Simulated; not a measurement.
**Na2Bi: further runs on a relaxed guess**

Aim: for this structure of Na2Bi, see whether it has a gap, which orbitals make up the states near it and how charge is shared, tighten the relaxation, compute its phonons and repeat the electronic structure at other levels of theory.

Method: DFT PBE, scalar-relativistic, plane waves, PAW, unless a step names another level.

2 further runs of the same task are left out: 1 that didn't finish, 1 set aside as unsound or not needed.

## (1) Starting point

The structure is orthorhombic, space group Immm (No. 71). The conventional cell has a = 3.620 Å, b = 4.903 Å, c = 9.816 Å, α = 90.00°, β = 90.00°, γ = 90.00°. Around Na (site symmetry mm2) lie 7 Na at 3.15 to 3.62 Å and 5 Bi at 3.33 to 3.43 Å. Around Bi (site symmetry mmm) lie 10 Na at 3.33 to 3.43 Å and 2 Bi at 3.62 Å.

As a file:

```
Na Bi
1.0
     5.22908   -2.45157   -0.07344
     5.22908    2.45157   -0.07344
    -1.20174    0.00000    3.41512
Na Bi
2 1
Cartesian
  3.1447 0.0000 1.1101
  6.1117 0.0000 2.1581
  0.0000 0.0000 0.0000
```

The cell was relaxed beforehand at this level, from a generated guess; it is a trial structure. At a tolerance of 0.05 Å it has space group Immm (No. 71); it has 29.04 Å³/atom, an uncorrected energy of -0.35 eV/atom over the elements.

## (2) Electronic structure at the relaxed geometry

File input.yaml:

```yaml
crystal:
  lattice:
    - [5.2290799793, -2.4515656338, -0.073443437]
    - [5.2290799793, 2.4515656338, -0.073443437]
    - [-1.2017359271, 0.0, 3.4151169526]
  atoms:
    - { symbol: Na, position: [0.3397223023, 0.3397223023, 0.3396609083] }
    - { symbol: Na, position: [0.6602776977, 0.6602776977, 0.6603390917] }
    - { symbol: Bi, position: [0.0, 0.0, 0.0] }
basis:
  ecutwfc: 420
kpoints:
  mp_grid: { grid: [10, 10, 14] }
  band_path:
    path:
      - [[0.0, 0.0, 0.0], [-0.3123704, 0.3123704, 0.0]]
      - [[-0.6876296, -0.3123704, 0.0], [-0.5, -0.5, 0.0], [0.0, 0.0, 0.0], [-0.5, -0.5, 0.5], [-0.74982103, -0.25017897, 0.5]]
      - [[-0.25017897, 0.25017897, 0.5], [0.0, 0.0, 0.5], [0.0, 0.0, 0.0]]
      - [[-0.5, 0.0, 0.5], [0.0, 0.0, 0.0], [-0.5, 0.0, 0.0]]
    npoints: 14
hamiltonian:
  xc: pbe
scf:
  occupations: { method: gaussian, width: 0.1 }
  n_extra_bands: 7
output:
  forces: true
  stress: true
  eigenvalues: true
  populations: true
  dos: { projected: true, de: 0.02, nscf_kmesh: { grid: [12, 12, 17] } }
  bader: true
  write_density: true
  write_potential: true
  elf: true
  volumetric_format: npy
```

Launch:

```
$ dft run input.yaml --threads 1 --pin off --max-ram 3072MiB --backend cpu --events-out ev --progress --plain --runs-dir out
```

What it wrote:

```text
Warning: RAYON_NUM_THREADS=1 ignored (pool sized by the plan → 1); use --threads N
scf.n_extra_bands = 7 over 17 filled bands (N_el = 33.0): the run solves 24 bands
Engine: dft, aarch64-unknown-linux-gnu
Pseudopotentials: kind: paw
Pseudopotential: Na, paw, valence charge 9, recommended cutoff 420 eV (normal), Na.paw
Pseudopotential: Bi, paw, valence charge 15, recommended cutoff 420 eV (normal), Bi.paw
Functional definition: PBE
  parameter kappa = 0.804
  parameter beta = 0.06672455060314922
  exchange = pbe_x(kappa = kappa, mu = beta*pi^2/3)
  correlation = pbe_c(beta = beta)
Crystal: 3 atoms, lattice volume = 87.127 Å³
Basis set: ecut = 420 eV, 1703 PW (Γ), exchange–correlation on 80×80×50 points (8 copies of the dense FFT grid, shifted against one another)
Bands: 24, of which v1, the nominal top of the filled ones, is band 17 counted from 1 (16 counted from 0)
Symmetry: 4 space group operations
Space group: C2/m (ITA 12), of the structure as read, at distance tolerance 4.4e-5 Å
k-points: 392 of 1400
Non-local potential: Na, projectors of the file, l = 0: 3, l = 1: 2, l = 2: 1
Non-local potential: Bi, projectors of the file, l = 0: 2, l = 1: 2, l = 2: 2, l = 3: 2
PAW form: soft (Blöchl's): semilocal exchange-correlation on the pseudo side does not see the compensation charge
PAW one-centre angular grid: Na, 110 points (default); XC on 64 Gauss nodes
PAW one-centre angular grid: Bi, 590 points (default); XC on 64 Gauss nodes
Initial density: superposition of atomic densities (neutral atoms: chi_scale 0, normalization atom), corrected by the library's trained network
Initial wavefunctions: pseudopotential atomic-orbital guess
Functional: x = pbe(κ = 0.804, μ = 0.2195149727645171), c = pbe(β = 0.06672455060314922)
SCF iter   1: F=—  HF=-15370.424243 eV  |F-HF|=—  |Δ(HF+E_count)|=         —  Δρ=1.78e-3  dr2=3.88e-3  ethr=1.77e-3  ⟨swp⟩=6.9  Hψ=45425  notcnv=0  defer=46
preconditioner: auto → Kerker (q_TF=auto, 2.321 Å⁻¹)  [metal: Δε(μ)=0.001 eV  Ē_g=9.338 eV  σ=0.100 eV  W_gap=0.01  n_scr=18 (ndim 8)  ℏωp=10.5 eV  f_vac=0.000  D(μ)=1.08/eV (n_scr^D=6)]
SCF iter   2: F=—  HF=-15370.422406 eV  |F-HF|=—  |Δ(HF+E_count)|=   1.84e-3  Δρ=1.19e-3  dr2=2.25e-3  ethr=1.18e-5  ⟨swp⟩=2.0  Hψ=14725  notcnv=0  defer=66
SCF iter   3: F=—  HF=-15370.422232 eV  |F-HF|=—  |Δ(HF+E_count)|=   1.74e-4  Δρ=4.94e-4  dr2=2.10e-4  ethr=6.83e-6  ⟨swp⟩=2.7  Hψ=11430  notcnv=0  defer=66
SCF iter   4: F=—  HF=-15370.422143 eV  |F-HF|=—  |Δ(HF+E_count)|=   8.83e-5  Δρ=2.09e-4  dr2=4.15e-5  ethr=6.36e-7  ⟨swp⟩=2.1  Hψ=12298  notcnv=0  defer=66
SCF iter   5: F=—  HF=-15370.422138 eV  |F-HF|=—  |Δ(HF+E_count)|=   5.76e-6  Δρ=6.31e-5  dr2=5.82e-6  ethr=1.26e-7  ⟨swp⟩=2.0  Hψ=11779  notcnv=0  defer=66
SCF iter   6: F=—  HF=-15370.422137 eV  |F-HF|=—  |Δ(HF+E_count)|=   4.65e-7  Δρ=3.98e-5  dr2=1.24e-6  ethr=1.76e-8  ⟨swp⟩=3.0  Hψ=14218  notcnv=0  defer=66
SCF iter   7: F=-15370.422137 eV  HF=-15370.422137 eV  |F-HF|=3.80e-8  |Δ(HF+E_count)|=   5.64e-7  Δρ=7.77e-6  dr2=6.39e-8  ethr=3.03e-10  ⟨swp⟩=12.4  Hψ=74191  notcnv=0
SCF 1 converged in 7 iterations: F = -15370.422137 eV  dr2 = 6.39e-8
NSCF: frozen V_eff on 130 k-points
NSCF: frozen V_eff on 667 k-points
SCF converged after 7 iterations
Free energy (F): -15370.422137 eV
Harris-Foulkes:  -15370.422137 eV  (|F-HF|=3.80e-8)
Internal energy: -15370.416733 eV  (E = F + TS)
E sigma→0 (E₀):  -15370.419435 eV
Entropy (-TS):   -0.005404 eV (-1.801 meV/atom)
Fermi energy:    5.573304 eV
--- Per-component energies (eV) ---
  E_band       = -565.651125
  E_kinetic    = 544.357135
  E_local      = -4219.472647  (includes V_loc(G=0)·N_el)
  E_nonlocal   = 788.601179
  E_hartree    = 1465.416813
  E_xc         = -228.657268
  E_vxc        = -243.851978  (∫ρ·V_xc dr)
  E_paw        = -11189.895237  (= ΣΔE_a)
  E_vpaw       = -366.126288  (= ΣTr[D̂ρ^β])
  E_aug_tail   = -0.000502  (compensation charges beyond the density's cutoff)
  E_ewald      = -2530.766207
  E_smearing   = -0.005404  (= −TS)
  E_closure    = 0.000000  (closes the sum)
  Σ components = -15370.422137   (vs F -15370.422137, Δ=0.00e0)
--- Forces (eV/Å), atoms counted from 1 ---
  atom   1  Na    -0.00156190     0.00000000    -0.00043321
  atom   2  Na     0.00156190    -0.00000000     0.00043321
  atom   3  Bi    -0.00000000     0.00000000    -0.00000000
  max |Σ_I F_I| component: 2.52e-29 eV/Å
--- Stress (GPa, compression-positive) ---
        0.004447       0.000000      -0.004969
        0.000000       0.005172      -0.000000
       -0.004969      -0.000000      -0.006169
  P = ⅓ Tr σ = 0.0012 GPa (0.012 kbar)
--- Band table (eV; the first three rows and the last of 392) ---
  k-point 0: bands = ["-46.9098", "-46.9037", "-18.8627", "-18.8372", "-18.8255", "-18.8173", "-18.8123", "-18.8006", "-16.4629", "-16.3855", "-16.3503", "-16.2924", "-16.2913", "-4.9823", "4.3971", "4.9324", "5.4125", "8.5003", "8.6499", "9.3786", "10.4164", "12.6318", "14.4776", "14.5941"]
  k-point 1: bands = ["-46.9096", "-46.9037", "-18.8624", "-18.8367", "-18.8268", "-18.8186", "-18.8125", "-18.8006", "-16.4577", "-16.3871", "-16.3520", "-16.2923", "-16.2912", "-4.9378", "4.3562", "4.9777", "5.5301", "8.0827", "8.5717", "9.4460", "10.4778", "13.1651", "13.3199", "15.6469"]
  k-point 2: bands = ["-46.9094", "-46.9038", "-18.8613", "-18.8353", "-18.8306", "-18.8223", "-18.8131", "-18.8007", "-16.4430", "-16.3914", "-16.3565", "-16.2920", "-16.2908", "-4.8078", "4.2896", "5.1103", "5.7095", "7.1727", "8.6639", "9.6474", "10.5733", "12.1621", "14.3965", "14.4806"]
  k-point 391: bands = ["-46.9073", "-46.9042", "-18.8593", "-18.8536", "-18.8377", "-18.8254", "-18.8183", "-18.8027", "-16.4167", "-16.3829", "-16.3580", "-16.2906", "-16.2874", "-3.7983", "2.5434", "4.9235", "6.1635", "7.2698", "9.8730", "10.6026", "10.6105", "10.9571", "12.7495", "12.7623"]
--- Löwdin populations: 3 sites ---
  site symbol       q [e]
     0     Na      8.4627
     1     Na      8.4627
     2     Bi     15.9820
  spilling = 0.002805 (of n_electrons = 33.000000)
--- Bader charges: 3 sites ---
  site symbol  charge [e]  shift [e]
     0     Na      0.7427     0.0000
     1     Na      0.7427     0.0000
     2     Bi     -1.4854     0.0001
  estimated error of the sums over rays = 2.1e-4 e
```

It took 96 s on 1 thread of Arm Neoverse V2, shared host; peak memory 1.1 GiB.

Per atom:

| atom | Löwdin electrons | Bader charge (e) | Bader volume (Å³) |
| --- | --- | --- | --- |
| Na1 | 8.46 | +0.74 | 12.0 |
| Na2 | 8.46 | +0.74 | 12.0 |
| Bi3 | 15.98 | -1.49 | 63.0 |

bands.tsv at the labelled points (eV, zero at the Fermi level; the bands nearest the Fermi level):

```tsv
point	band 15	band 16	band 17	band 18	band 19	band 20
Γ	-1.18	-0.64	-0.16	2.93	3.08	3.81
C	-2.82	-2.51	3.01	3.13	3.17	5.70
C2	-2.82	-2.51	3.01	3.13	3.17	5.70
Y2	-3.25	-0.96	1.54	2.90	5.10	5.67
Γ	-1.18	-0.64	-0.16	2.93	3.08	3.81
M2	-3.03	-0.65	0.59	1.70	4.30	5.03
D	-2.60	-1.27	-0.42	2.27	3.10	3.14
D2	-2.60	-1.27	-0.42	2.27	3.10	3.14
A	-3.03	-0.64	0.59	1.70	4.30	5.02
Γ	-1.18	-0.64	-0.16	2.93	3.08	3.81
L2	-2.61	-1.22	-0.37	1.93	2.22	4.81
Γ	-1.18	-0.64	-0.16	2.93	3.08	3.81
V2	-3.17	-1.59	0.77	3.20	4.89	6.17
```

Counts of states by energy window (eV from the Fermi level), total and by projection:

```
from  to  total  Na 3s  Bi 6p
  -8  -7   0.00   0.00   0.00
  -7  -6   0.00   0.00   0.00
  -6  -5   0.00   0.00   0.00
  -5  -4   0.00   0.00   0.00
  -4  -3   0.06   0.02   0.03
  -3  -2   1.61   0.40   1.17
  -2  -1   1.69   0.24   1.38
  -1   0   1.60   0.09   1.45
   0   1   0.55   0.09   0.41
   1   2   0.70   0.34   0.25
   2   3   1.83   0.84   0.50
   3   4   1.78   0.62   0.30
   4   5   1.60   0.40   0.18
   5   6   1.64   0.22   0.07
```

A further 28 or so states lie below the table's range.

Axes a, b and c in the maps are those of this run's conventional cell (a, b, c = 3.620, 4.903, 9.816 Å).

Density in a lattice plane of the grid's cell (edges 3.62 and 9.82 Å, at 0.000 of the third edge), which holds Na and Bi.

Values in e/Å³, 12 rows by 6 columns:
```
 1.68  0.65  0.17  0.08  0.17  0.66
 0.14  0.10  0.05  0.04  0.05  0.10
 0.24  0.08  0.03  0.02  0.03  0.09
19.01  1.92  0.04  0.02  0.04  1.93
 0.68  0.13  0.04  0.04  0.04  0.13
 0.03  0.03  0.04  0.04  0.04  0.03
 0.68  0.13  0.04  0.04  0.04  0.13
19.01  1.93  0.04  0.02  0.04  1.92
 0.24  0.09  0.03  0.02  0.03  0.08
 0.14  0.10  0.05  0.04  0.05  0.10
 1.68  0.66  0.17  0.08  0.17  0.65
 8.20  3.80  0.34  0.12  0.34  3.80
```
Columns run along the first of these edges and rows up along the second, over one cell in 6 and 12 even steps from the bottom left corner. Atoms in the plane (fractional): Na at (0.00, 0.66), Na at (1.00, 0.34), Bi at (0.00, 0.00).

ELF in the same plane.

Ten even steps from '0' (0.02) to '9' (0.64):
```
24653564
76753577
99842489
33421243
21001001
89101019
38201028
96002006
00022200
00222220
00022200
96002006
38201028
89101019
21001001
33421243
99842489
77753576
24653564
61654561
```
Columns run along the first of these edges and rows up along the second, over one cell in 8 and 20 even steps from the bottom left corner. Atoms in the plane (fractional): Na at (0.00, 0.66), Na at (1.00, 0.34), Bi at (0.00, 0.00).

Both are smooth fields of the valence electrons: close to the nuclei they are not physical.

Maxima of ELF outside the ion cores: 0.67 between the atoms, 1.7 Å from Bi.

(Continued in part 2 of 3.)
